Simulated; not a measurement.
# ThGe: finding the volume of zero pressure

The task here is to estimate one member of a computed series from the others.

Computed with an electronic-structure code (DFT PBEsol, scalar-relativistic, plane waves, PAW, unless a step's input says otherwise).

3 further runs of the same task are left out: 1 for a known fault of the program, 2 that didn't finish.

### Starting point

Symmetry: Fm-3m, No. 225, cubic system. Conventional cell: a = 6.145 Å, b = 6.145 Å, c = 6.145 Å, α = 90.00°, β = 90.00°, γ = 90.00°. Th (site symmetry m-3m) is surrounded by 6 Ge at 3.07 Å. Ge (site symmetry m-3m) is surrounded by 6 Th at 3.07 Å.

As a file:

```xyz
2
Lattice="0.0000 3.0726 3.0726 3.0726 0.0000 3.0726 3.0726 3.0726 0.0000" Properties=species:S:1:pos:R:3 pbc="T T T"
Th    3.0726    3.0726    3.0726
Ge    0.0000    0.0000    0.0000
```

Set-up of the first run:

input.yaml

```yaml
crystal:
  lattice:
    - [0.0, 3.0725653278, 3.0725653278]
    - [3.0725653278, 0.0, 3.0725653278]
    - [3.0725653278, 3.0725653278, 0.0]
  atoms:
    - { symbol: Th, position: [0.5, 0.5, 0.5] }
    - { symbol: Ge, position: [0.0, 0.0, 0.0] }
basis:
  ecutwfc: 420
kpoints:
  mp_grid: { grid: [6, 6, 6] }
hamiltonian:
  xc: pbesol
scf:
  occupations: { method: gaussian, width: 0.1 }
output:
  forces: true
  stress: true
  eigenvalues: true
```

Launch:

```
$ dft run input.yaml --threads 2 --pin off --max-ram 4096MiB --backend cpu --events-out ev --progress --plain --runs-dir out
```

Among the steps run: Coarse mesh, 29.01 Å³/atom; Coarse mesh, 28.00 Å³/atom; Coarse mesh, 27.21 Å³/atom; Fine mesh, 27.21 Å³/atom; Fine mesh, 27.10 Å³/atom; Fine mesh, 27.18 Å³/atom.

One of the session's tables, all rows but one given; the rest of the session is left out.

It belongs to the step «Pressure against volume». 

| mesh | volume (Å³/atom) | pressure (GPa) |
| --- | --- | --- |
| 6×6×6 | 29.007 | -5.23 |
| 6×6×6 | 27.996 | -2.52 |
| 6×6×6 | 27.208 | -0.03 |
| 12×12×12 | 27.208 | -0.10 |
| 12×12×12 | 27.099 | ? |
| 12×12×12 | 27.179 | 0.00 |

Q: Estimate the row for 12×12×12, 27.099 from the others.

As computed: pressure (GPa): 0.28. In the column «pressure (GPa)» it is the highest.

Time and hardware: 6 timed runs behind this (PBEsol single point; inputs of 2 atoms) took 0.67 to 1.8 s of wall time each (median 1.4 s), on 2 threads of Arm Neoverse V2. The hosts were shared with other jobs. The program was a development build.
